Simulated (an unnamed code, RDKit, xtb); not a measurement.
# C4H12BNS: ranking a sample of isomers

Which of a sample of isomers of C4H12BNS is the most stable in the gas at 298.15 K, and what are its properties? The sample is small against all isomers, and the most stable one of this formula need not be in it.

The funnel: GFN2-xTB relaxations, single points with a density functional, relaxations at r2SCAN-D4/def2-SVP, harmonic vibrations (at GFN2-xTB), and a last energy at a higher level. All values are calculated.

1 further run of the same task is left out (set aside as unsound or not needed).

## Step 1: Drawing up candidates

Isomers were taken from a list of plausible structures; this is a sample, not all of them. That gives 14 candidates.

```
label                  SMILES     spin
 c042   C=C(C)[S@+](C)[BH2-]N  singlet
 c128  CS/C=C(\C)[BH2-][NH3+]  singlet
 c245    C/N=C/[BH2-][S+](C)C  singlet
 c310           CC[C@H](C)SBN  singlet
 c341               CCN(C)BSC  singlet
 c359  C=C(C)[B@H-]([NH3+])SC  singlet
 c468       [BH3-][S+]1CCNCC1  singlet
 c601     [NH3+][BH2-]SCC1CC1  singlet
 c638  C=C(SC)[B@H-](C)[NH3+]  singlet
 c681               CSCBN(C)C  singlet
 c696               CSBNC(C)C  singlet
 c713               CNB(C)CSC  singlet
 c801    C[B@@H-]1NCC[S@@+]1C  singlet
 c861    C=C([BH2-][NH2+]C)SC  singlet
```

Candidates are built by distance geometry, with a force field where one applies, in up to four conformers (letters a to d).

## Step 2: First filter: tight binding

All 49 starts are relaxed the same way. One of them, c128a (taken from a list of plausible isomers, embedded by distance geometry and UFF), in full:

File start.xyz:

```xyz
19
c128a
C      1.423540    -1.390574    -2.013457
C     -0.714642    -0.537086    -0.697943
C     -0.503033     0.518294     0.129315
C      0.087053     1.802829    -0.483468
B     -0.989966     0.529382     1.584052
N     -0.123476    -0.398328     2.443627
S     -0.181375    -0.617201    -2.406579
H      1.957405    -1.553819    -2.922319
H      1.224214    -2.383755    -1.463828
H      1.957109    -0.712097    -1.330454
H     -1.177119    -1.437975    -0.190939
H      0.116013     2.646486     0.274442
H     -0.520684     2.159608    -1.351883
H      1.128138     1.602162    -0.867451
H     -0.986639     1.597846     2.075977
H     -2.140554     0.159489     1.685796
H      0.896198    -0.136961     2.339072
H     -0.240395    -1.413024     2.133500
H     -0.399272    -0.313678     3.466825
```

On the command line:

```console
$ xtb start.xyz --gfn 2 --opt
```

Log, shortened:

```text
* xtb version 6.7.1
[...]
          :  # basis functions                  46          :
[...]
          :  # electrons                        42          :
[...]
          :  Hamiltonian                  GFN2-xTB          :
[...]
          :  net charge                          0          :
          :  unpaired electrons                  0          :
[...]
   *** convergence criteria satisfied after 13 iterations ***
[...]
   *** GEOMETRY OPTIMIZATION CONVERGED AFTER 95 ITERATIONS ***
[...]
   *** convergence criteria satisfied after 3 iterations ***
[...]
         ::                     SUMMARY                     ::
         :::::::::::::::::::::::::::::::::::::::::::::::::::::
         :: total energy             -22.047132589082 Eh    ::
         :: gradient norm              0.000987861647 Eh/a0 ::
         :: HOMO-LUMO gap              4.022113692281 eV    ::
         ::.................................................::
         :: SCC energy               -22.339030058091 Eh    ::
         :: -> isotropic ES            0.050079961173 Eh    ::
         :: -> anisotropic ES          0.009756424014 Eh    ::
         :: -> anisotropic XC          0.013834457925 Eh    ::
         :: -> dispersion             -0.013294424896 Eh    ::
         :: repulsion energy           0.291897469009 Eh    ::
         :: add. restraining           0.000000000000 Eh    ::
         :: total charge               0.000000000000 e     ::
         :::::::::::::::::::::::::::::::::::::::::::::::::::::
[...]
        21        2.0000           -0.3216468              -8.7525 (HOMO)
        22                         -0.1738369              -4.7303 (LUMO)
[...]
     #   Z          covCN         q      C6AA      α(0)
     1   6          3.744    -0.041    21.373     6.595
     2   6          2.889    -0.016    28.408     8.738
     3   6          2.884    -0.091    30.290     9.023
     4   6          3.759    -0.102    22.506     6.763
     5   5          3.564     0.156    19.228     7.232
     6   7          3.385    -0.240    26.264     7.612
     7  16          1.974    -0.227   150.770    20.666
     8   1          0.925     0.046     2.364     2.405
     9   1          0.925     0.044     2.397     2.421
    10   1          0.925     0.042     2.427     2.436
    11   1          0.926     0.019     2.754     2.595
    12   1          0.924     0.015     2.816     2.624
    13   1          0.925     0.023     2.689     2.564
    14   1          0.925     0.044     2.396     2.420
[...]
molecular dipole:
                 x           y           z       tot (Debye)
 q only:        0.100       0.518       2.097
   full:        0.271       0.431       2.319       6.034
molecular quadrupole (traceless):
[...]
          | TOTAL ENERGY              -22.047132589082 Eh   |
          | GRADIENT NORM               0.000987861647 Eh/α |
          | HOMO-LUMO GAP               4.022113692281 eV   |
           -------------------------------------------------
[...]
```

## Step 3: Distinct minima at GFN2-xTB

49 of the 49 relaxations converged; 4 ended on a minimum already found. 45 distinct structures remain, the lowest 22 here:

```
label  start          SMILES after     spin  energy (kcal/mol)           note
c696b  drawn             CSBNC(C)C  singlet                0.0               
c696d  drawn             CSBNC(C)C  singlet                0.3               
c341c  drawn             CCN(C)BSC  singlet                1.7               
c341d  drawn             CCN(C)BSC  singlet                1.8               
c341b  drawn             CCN(C)BSC  singlet                1.9               
c696a  drawn             CSBNC(C)C  singlet                2.2               
c310c  drawn         CC[C@H](C)SBN  singlet                2.7               
c310d  drawn         CC[C@H](C)SBN  singlet                3.0               
c310b  drawn         CC[C@H](C)SBN  singlet                3.5               
c310a  drawn         CC[C@H](C)SBN  singlet                3.9               
c341a  drawn             CCN(C)BSC  singlet                5.4               
c681a  drawn             CSCBN(C)C  singlet               22.3               
c801a  drawn               CBNCCSC  singlet               23.2  bonds changed
c681c  drawn             CSCBN(C)C  singlet               23.4               
c681b  drawn             CSCBN(C)C  singlet               23.7               
c681d  drawn             CSCBN(C)C  singlet               23.8               
c713c  drawn             CNB(C)CSC  singlet               27.1               
c713d  drawn             CNB(C)CSC  singlet               27.8               
c713a  drawn             CNB(C)CSC  singlet               28.6               
c713b  drawn             CNB(C)CSC  singlet               29.2               
c468a  drawn     [BH3-][S+]1CCNCC1  singlet               35.6               
c801b  drawn  C[B@@H-]1NCC[S@@+]1C  singlet               36.6
```

## Step 4: Screening with a density functional

A choice of the minima (the low ones first, few conformers of a pattern, up to a cap) and the lowest that fell apart get a single point at r2SCAN-D4/def2-SVP on the tight-binding geometry, and one at HF/STO-3G for comparison. The lowest singlets are also tried as triplets at the same geometry (label ending in t). Within 30 kcal/mol but not screened, among others: c341b, c696a, c310b, c310a, c341a, c681b, c681d, c713a, c713b. The first, c696b:

File input.yaml:

```yaml
crystal:
  periodic: [false, false, false]
  atoms:
    - symbol: C
      position_ang: [-4.449492, -1.269186, 1.655247]
    - symbol: C
      position_ang: [-0.236503, 1.630517, 0.098818]
    - symbol: C
      position_ang: [0.491161, 2.529607, 1.100126]
    - symbol: C
      position_ang: [0.717943, 1.154343, -0.997381]
    - symbol: B
      position_ang: [-2.161481, 0.166933, 0.886826]
    - symbol: "N"
      position_ang: [-0.823957, 0.493784, 0.779220]
    - symbol: S
      position_ang: [-2.629674, -1.319604, 1.799055]
    - symbol: H
      position_ang: [-4.834490, -2.145014, 2.165973]
    - symbol: H
      position_ang: [-4.731797, -1.293820, 0.607536]
    - symbol: H
      position_ang: [-4.824551, -0.367069, 2.128350]
    - symbol: H
      position_ang: [-2.991368, 0.832079, 0.398870]
    - symbol: H
      position_ang: [-0.123153, -0.092811, 1.211655]
    - symbol: H
      position_ang: [-1.058446, 2.191982, -0.357295]
    - symbol: H
      position_ang: [0.892696, 3.406012, 0.598460]
    - symbol: H
      position_ang: [1.312667, 1.988458, 1.565507]
    - symbol: H
      position_ang: [-0.194305, 2.855144, 1.878779]
    - symbol: H
      position_ang: [0.193572, 0.507982, -1.696946]
    - symbol: H
      position_ang: [1.543890, 0.595652, -0.561361]
    - symbol: H
      position_ang: [1.122619, 2.003540, -1.541438]
basis:
  gaussian: {orbitals: def2-SVP}
hamiltonian: {xc: r2scan, dispersion: d4}
scf: {lower_state_search: "off"}
```

On the command line:

```console
$ dft run input.yaml --threads 4 --pin off --max-ram 7830MiB --events-out events.jsonl --progress --plain --runs-dir runs
```

Log, shortened:

```text
Warning: RAYON_NUM_THREADS=4 ignored (pool sized by the plan → 4); use --threads N
Functional definition: r2SCAN
  name "r2SCAN"
[...]
1859 factors; their error is unknown
[...]
mean field -17334.56523187 eV, -637.0335224811 hartree, gradient 2.2e-6 eV, S^2 0.000000; 0 other end points of the search recorded, 0 dependent functions left out
reference -17334.56524451 eV, -637.0335229456 hartree; 32, 32 occupied and 130, 130 virtual orbitals, 1859 factors
Total energy: -17334.67623654 eV, -637.0376018273 hartree
Checks for a lower state left out: stability, starts, cluster_reference, orbital_swaps, neighbouring_geometries, increment
```

Run time: 2.6 s. Hardware: 4 threads of Arm Neoverse V2, shared host; peak memory 0.22 GiB.

Relative energies in kcal/mol, each column from its lowest structure that stays in one piece:

```
 label         SMILES     spin  GFN2-xTB  HF/STO-3G  r2SCAN-D4/def2-SVP
 c310d  CC[C@H](C)SBN  singlet       3.0        3.7                 0.0
 c310c  CC[C@H](C)SBN  singlet       2.7        3.5                 0.3
 c696d      CSBNC(C)C  singlet       0.3        0.6                 4.4
 c696b      CSBNC(C)C  singlet       0.0        0.0                 4.9
 c341c      CCN(C)BSC  singlet       1.7        4.5                12.1
 c341d      CCN(C)BSC  singlet       1.8        4.5                12.2
 c713d      CNB(C)CSC  singlet      27.8       14.6                16.9
 c713c      CNB(C)CSC  singlet      27.1       14.9                17.3
 c801a        CBNCCSC  singlet      23.2       20.1                24.6
 c681c      CSCBN(C)C  singlet      23.4       25.7                33.2
 c681a      CSCBN(C)C  singlet      22.3       25.4                33.6
 c042c    BN.C=C(C)SC  singlet      45.0       73.7                49.9
c310dt  CC[C@H](C)SBN  triplet         –          –               119.6
c696dt      CSBNC(C)C  triplet         –          –               123.1
```

Measured from c310d, GFN2-xTB misplaces c681a by 14 kcal/mol against r2SCAN-D4/def2-SVP, so minima dropped on its energies alone could hide the lowest isomer.

## Step 5: Third filter: density-functional geometries

4 candidates are relaxed at r2SCAN-D4/def2-SVP (chosen among the lowest in one piece, one conformer a pattern). The first, c310d:

File input.yaml:

```yaml
crystal:
  periodic: [false, false, false]
  atoms:
    - {symbol: C, position_ang: [-1.649327, 1.064425, -0.310117]}
    - {symbol: C, position_ang: [-1.004524, -0.005127, -1.182985]}
    - {symbol: C, position_ang: [-0.113942, -0.976538, -0.409214]}
    - {symbol: C, position_ang: [-0.847225, -1.714556, 0.699166]}
    - {symbol: B, position_ang: [2.401757, 0.143260, -1.090945]}
    - {symbol: "N", position_ang: [3.583297, 0.849848, -0.940667]}
    - {symbol: S, position_ang: [1.328557, -0.084485, 0.333801]}
    - {symbol: H, position_ang: [-2.145209, 1.806087, -0.932536]}
    - {symbol: H, position_ang: [-0.890316, 1.563478, 0.288357]}
    - {symbol: H, position_ang: [-2.388710, 0.630260, 0.357754]}
    - {symbol: H, position_ang: [-0.397416, 0.479585, -1.952294]}
    - {symbol: H, position_ang: [-1.781698, -0.584261, -1.690516]}
    - {symbol: H, position_ang: [0.313100, -1.699728, -1.109605]}
    - {symbol: H, position_ang: [-1.148415, -1.023186, 1.480935]}
    - {symbol: H, position_ang: [-0.196980, -2.464030, 1.143457]}
    - {symbol: H, position_ang: [-1.730932, -2.208352, 0.298723]}
    - {symbol: H, position_ang: [2.103091, -0.308553, -2.129652]}
    - {symbol: H, position_ang: [4.238399, 1.008424, -1.685816]}
    - {symbol: H, position_ang: [3.874930, 1.253826, -0.066646]}
basis:
  gaussian:
    orbitals: def2-SVP
hamiltonian:
  xc: {name: r2SCAN}
  dispersion: d4
scf:
  lower_state_search: off
relax:
  f_tol: 0.006
```

On the command line:

```console
$ dft run input.yaml --threads 4 --pin off --max-ram 7830MiB --events-out events.jsonl --progress --plain --runs-dir runs
```

Log, shortened:

```text
Warning: RAYON_NUM_THREADS=4 ignored (pool sized by the plan → 4); use --threads N
[...]
[... 2 set-up lines as earlier in the session ...]
[...]
1859 factors; their error is unknown
[...]
mean field -17334.76595888 eV, -637.0408990626 hartree, gradient 5.7e-6 eV, S^2 0.000000; 0 other end points of the search recorded, 0 dependent functions left out
[...]
reference -17334.76597155 eV, -637.0408995279 hartree; 32, 32 occupied and 130, 130 virtual orbitals, 1859 factors
relax step   1: F+E_penalty+E_count = -17334.88786845 eV  Δ(F+E_penalty+E_count) = +0.000e0 eV  max|allowed force component| = 8.597e-1 eV/Å  Δτ_max = 0.0000 Å  (19 SCF iters, accepted)
[...]
relax step   7: F+E_penalty+E_count = -17334.96178727 eV  Δ(F+E_penalty+E_count) = -7.945e-5 eV  max|allowed force component| = 1.417e-2 eV/Å  Δτ_max = 0.0089 Å  (21 SCF iters, accepted)
[...]
Atom 10 at    -0.413453     0.496206    -1.958185 Å, force     0.000062    -0.000575     0.000699 eV/Å
Atom 11 at    -1.779642    -0.590563    -1.692933 Å, force     0.000541     0.000309     0.000283 eV/Å
Atom 12 at     0.316764    -1.672337    -1.124227 Å, force    -0.000388     0.000129     0.000382 eV/Å
Atom 13 at    -1.171910    -1.062576     1.504554 Å, force     0.000515    -0.000182    -0.000376 eV/Å
Atom 14 at    -0.175185    -2.488924     1.142582 Å, force     0.000350     0.000094    -0.000172 eV/Å
Atom 15 at    -1.720263    -2.237051     0.281182 Å, force     0.000627     0.000003    -0.000580 eV/Å
Atom 16 at     2.111326    -0.300283    -2.144860 Å, force    -0.000324     0.000341     0.000626 eV/Å
Atom 17 at     4.281088     0.960134    -1.708574 Å, force     0.000719    -0.000511    -0.000042 eV/Å
Atom 18 at     3.970091     1.240401    -0.064532 Å, force     0.000444     0.000501     0.000619 eV/Å
Dipole moment:     0.179455     0.074331    -0.176170 e Å
Checks for a lower state left out: stability, starts, cluster_reference, orbital_swaps, neighbouring_geometries, increment
```

Wall time 23 s (4 threads of Arm Neoverse V2, shared host); peak memory 0.23 GiB.

Energy change by step (eV): 0.0000, -0.0659, -0.0726, -0.0729, -0.0737, -0.0738, -0.0739, -0.0739.

After the run. Some bond lengths: C1–C2 1.524 Å, C2–C3 1.533 Å, C3–C4 1.524 Å, B5–N6 1.400 Å, C3–S7 1.858 Å, B5–S7 1.814 Å, C1–H8 1.101 Å, C1–H9 1.102 Å, C1–H10 1.102 Å, C2–H11 1.104 Å, C2–H12 1.107 Å, C3–H13 1.102 Å, C4–H14 1.101 Å, C4–H15 1.100 Å, C4–H16 1.103 Å, B5–H17 1.210 Å. Some angles: C1–C2–C3 115.5°, C2–C3–C4 113.7°, C2–C3–S7 111.9°, C4–C3–S7 108.0°, N6–B5–S7 120.6°, C3–S7–B5 101.8°, C1–C2–H11 109.8°, C1–C2–H12 109.7°, C3–C2–H11 108.2°, C3–C2–H12 107.2°.

## Step 6: Ranking at r2SCAN-D4/def2-SVP

```
label     spin  r2SCAN-D4/def2-SVP (kcal/mol)  r2SCAN-D4/def2-SVP, relaxed (kcal/mol)     time
c310d  singlet                            0.0                                     0.0     23 s
c696d  singlet                            4.4                                     4.2     18 s
c341c  singlet                           12.1                                    12.1     28 s
c713d  singlet                           16.9                                    16.9  1.9 min
```

c310d: Some bond lengths: C1–C2 1.524 Å, C2–C3 1.533 Å, C3–C4 1.524 Å, B5–N6 1.400 Å, C3–S7 1.858 Å, B5–S7 1.814 Å, C1–H8 1.101 Å, C1–H9 1.102 Å, C1–H10 1.102 Å, C2–H11 1.104 Å, C2–H12 1.107 Å, C3–H13 1.102 Å, C4–H14 1.101 Å, C4–H15 1.100 Å, C4–H16 1.103 Å, B5–H17 1.210 Å. Some angles: C1–C2–C3 115.5°, C2–C3–C4 113.7°, C2–C3–S7 111.9°, C4–C3–S7 108.0°, N6–B5–S7 120.6°, C3–S7–B5 101.8°, C1–C2–H11 109.8°, C1–C2–H12 109.7°, C3–C2–H11 108.2°, C3–C2–H12 107.2°.

c696d: Some bond lengths: C2–C3 1.528 Å, C2–C4 1.528 Å, C2–N6 1.460 Å, B5–N6 1.399 Å, C1–S7 1.823 Å, B5–S7 1.811 Å, C1–H8 1.098 Å, C1–H9 1.101 Å, C1–H10 1.101 Å, B5–H11 1.208 Å, N6–H12 1.018 Å, C2–H13 1.103 Å, C3–H14 1.104 Å, C3–H15 1.101 Å, C3–H16 1.101 Å, C4–H17 1.101 Å. Some angles: C3–C2–C4 111.7°, C3–C2–N6 110.7°, C4–C2–N6 110.8°, C2–N6–B5 126.6°, N6–B5–S7 124.3°, C1–S7–B5 103.2°, C2–C3–H14 110.6°, C2–C3–H15 110.8°, C2–C3–H16 111.2°, C3–C2–H13 108.7°.

c341c: Some bond lengths: C1–C2 1.526 Å, C2–N6 1.460 Å, C3–N6 1.450 Å, B5–N6 1.403 Å, C4–S7 1.824 Å, B5–S7 1.819 Å, C1–H8 1.101 Å, C1–H9 1.101 Å, C1–H10 1.102 Å, C2–H11 1.106 Å, C2–H12 1.103 Å, C3–H13 1.106 Å, C3–H14 1.098 Å, C3–H15 1.106 Å, B5–H16 1.209 Å, C4–H17 1.099 Å. Some angles: C1–C2–N6 113.3°, C2–N6–C3 114.7°, C2–N6–B5 122.9°, C3–N6–B5 122.2°, N6–B5–S7 120.7°, C4–S7–B5 101.5°, C1–C2–H11 110.2°, C1–C2–H12 109.8°, N6–C2–H11 108.4°, N6–C2–H12 108.4°.

c713d: Some bond lengths: C2–B5 1.580 Å, C3–B5 1.591 Å, C1–N6 1.447 Å, B5–N6 1.408 Å, C3–S7 1.839 Å, C4–S7 1.811 Å, C1–H8 1.105 Å, C1–H9 1.098 Å, C1–H10 1.104 Å, N6–H11 1.017 Å, C2–H12 1.106 Å, C2–H13 1.101 Å, C2–H14 1.102 Å, C3–H15 1.106 Å, C3–H16 1.103 Å, C4–H17 1.101 Å. Some angles: C2–B5–C3 119.5°, C2–B5–N6 123.2°, C3–B5–N6 117.3°, B5–C3–S7 108.3°, C1–N6–B5 129.2°, C3–S7–C4 100.3°, B5–C2–H12 109.3°, B5–C2–H13 115.5°, B5–C2–H14 110.4°, B5–C3–H15 115.8°.

## Step 7: Vibrations and thermal terms

The lowest few in one piece go on as finalists (c713d drops out). In this search the thermal terms come from GFN2-xTB at its own nearest minimum. The first, c310d:

File start.xyz:

```xyz
19
c310d
C     -1.698405     1.080848    -0.319183
C     -1.015676     0.015223    -1.168099
C     -0.111550    -0.957457    -0.402919
C     -0.833314    -1.729051     0.695774
B      2.430737     0.147837    -1.067250
N      3.642969     0.834648    -0.933529
S      1.343214    -0.092752     0.364199
H     -2.274284     1.773571    -0.952016
H     -0.955086     1.670793     0.240483
H     -2.398984     0.641708     0.408733
H     -0.413453     0.496206    -1.958185
H     -1.779642    -0.590563    -1.692933
H      0.316764    -1.672337    -1.124227
H     -1.171910    -1.062576     1.504554
H     -0.175185    -2.488924     1.142582
H     -1.720263    -2.237051     0.281182
H      2.111326    -0.300283    -2.144860
H      4.281088     0.960134    -1.708574
H      3.970091     1.240401    -0.064532
```

On the command line:

```console
$ xtb start.xyz --gfn 2 --ohess tight
```

Log, shortened:

```text
* xtb version 6.7.1
[...]
          :  # basis functions                  46          :
[...]
          :  # electrons                        42          :
[...]
          :  Hamiltonian                  GFN2-xTB          :
[...]
          :  net charge                          0          :
          :  unpaired electrons                  0          :
[...]
   *** convergence criteria satisfied after 12 iterations ***
[...]
   *** GEOMETRY OPTIMIZATION CONVERGED AFTER 12 ITERATIONS ***
[...]
   *** convergence criteria satisfied after 3 iterations ***
[...]
         ::                     SUMMARY                     ::
         :::::::::::::::::::::::::::::::::::::::::::::::::::::
         :: total energy             -22.137644677817 Eh    ::
         :: gradient norm              0.000105069633 Eh/a0 ::
         :: HOMO-LUMO gap              4.642254645627 eV    ::
         ::.................................................::
         :: SCC energy               -22.421571262083 Eh    ::
         :: -> isotropic ES            0.039923192753 Eh    ::
         :: -> anisotropic ES          0.004351180308 Eh    ::
         :: -> anisotropic XC          0.012196305794 Eh    ::
         :: -> dispersion             -0.013044629122 Eh    ::
         :: repulsion energy           0.283926584266 Eh    ::
         :: add. restraining           0.000000000000 Eh    ::
         :: total charge              -0.000000000000 e     ::
         :::::::::::::::::::::::::::::::::::::::::::::::::::::
[...]
        21        2.0000           -0.3513177              -9.5598 (HOMO)
        22                         -0.1807178              -4.9176 (LUMO)
[...]
molecular dipole:
                 x           y           z       tot (Debye)
 q only:        0.239       0.160      -0.243
   full:        0.388       0.108      -0.640       1.921
molecular quadrupole (traceless):
[...]
          | TOTAL ENERGY              -22.137644677818 Eh   |
          | TOTAL ENTHALPY            -21.965241467980 Eh   |
          | TOTAL FREE ENERGY         -22.010769422762 Eh   |
          | GRADIENT NORM               0.000105067520 Eh/α |
[...]
```

## Step 8: Thermal terms of the finalists

As xtb prints them, at 298.15 K, with its own treatment of low modes:

```
label         SMILES     spin  lowest mode (cm⁻¹)  zero-point (kcal/mol)  G − E (kcal/mol)
c310d  CC[C@H](C)SBN  singlet                  44                  101.4              79.6
c696d      CSBNC(C)C  singlet                  41                  101.0              78.9
c341c      CCN(C)BSC  singlet                  53                  100.7              78.4
```

(Continued in part 2 of 2.)
